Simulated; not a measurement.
I need energies of removing a hydrogen of C2H5GeN, SMILES C1=[N][GeH2][CH2]1. Use the Python package of the program (0.2.0). Use (for the species named): Hartree-Fock, cc-pVDZ basis, multiplicity 1.

```xyz
9

C    -0.2190   -0.6494   -1.1606
N     0.9793   -0.1494   -1.0547
Ge    0.7978    0.5576    0.6429
C    -0.6524   -0.1415    0.1916
H    -0.7877   -1.1311   -1.9860
H     0.8254    2.1219    0.6471
H     1.6297   -0.2870    1.7054
H    -1.4891    0.6299    0.1165
H    -0.9955   -0.9975    0.8808
```

Script `bde_c2h5gen.py`:
```python
# -*- coding: utf-8 -*-
import dft as az


def energy(molecule, charge=0, unpaired=0):
    calc = molecule.calculation().basis(gaussian="cc-pVDZ").functional("HF")
    if charge:
        calc = calc.charge(charge)
    if unpaired:
        calc = calc.spin("collinear", total=unpaired)
    return calc.run(threads=1).report["free_energy_ev"]

GEOMETRY = """
C    -0.21900   -0.64940   -1.16060
N     0.97930   -0.14940   -1.05470
Ge    0.79780    0.55760    0.64290
C    -0.65240   -0.14150    0.19160
H    -0.78770   -1.13110   -1.98600
H     0.82540    2.12190    0.64710
H     1.62970   -0.28700    1.70540
H    -1.48910    0.62990    0.11650
H    -0.99550   -0.99750    0.88080
"""

def without(molecule, index):
    rest = az.Crystal.molecule()
    for i, site in enumerate(molecule.cartesian_sites):
        if i != index:
            rest = rest.atom(site.symbol, site.position_ang)
    return rest

system = az.Crystal.molecule()
for line in GEOMETRY.strip().splitlines():
    symbol, *xyz = line.split()
    system = system.atom(symbol, [float(v) for v in xyz])

whole = energy(system, 0)
hydrogen = energy(az.Crystal.molecule().atom("H", (0, 0, 0)), 0, 1)
print(f"E(molecule) = {whole:.5f} eV, E(H) = {hydrogen:.5f} eV")
for index in [4, 6, 8]:
    radical = energy(without(system, index), 0, 1)
    print(f"H{index}: homolysis {(radical + hydrogen - whole):.3f} eV")
```

```console
$ python bde_c2h5gen.py
E(molecule) = -60090.39397 eV, E(H) = -13.58606 eV
H4: homolysis 3.455 eV
H6: homolysis 2.906 eV
H8: homolysis 2.977 eV
```

What to keep in mind:
- Total energies depend on the basis set; only differences at equal settings carry meaning.
- The geometry is a force-field or estimated start, not a minimum of this method, and the basis set is short of its limit. All parts are taken at fixed geometry, without zero-point energy.
- The expectation value of S² is noticeably off S(S+1) in at least one run, so that state is spin-contaminated.
- Hartree-Fock leaves correlation out, so bond, atomisation and ionisation energies come out well too low.
- The whole script took 18 s on 1 thread of Intel(R) Xeon(R) 6975P-C (Granite Rapids) (shared host), peak memory 0.29 GiB.

(A comment or docstring line of the script was reworded after the run, the code is as it ran; lines on the test bed's own set-up are left out of the output.)
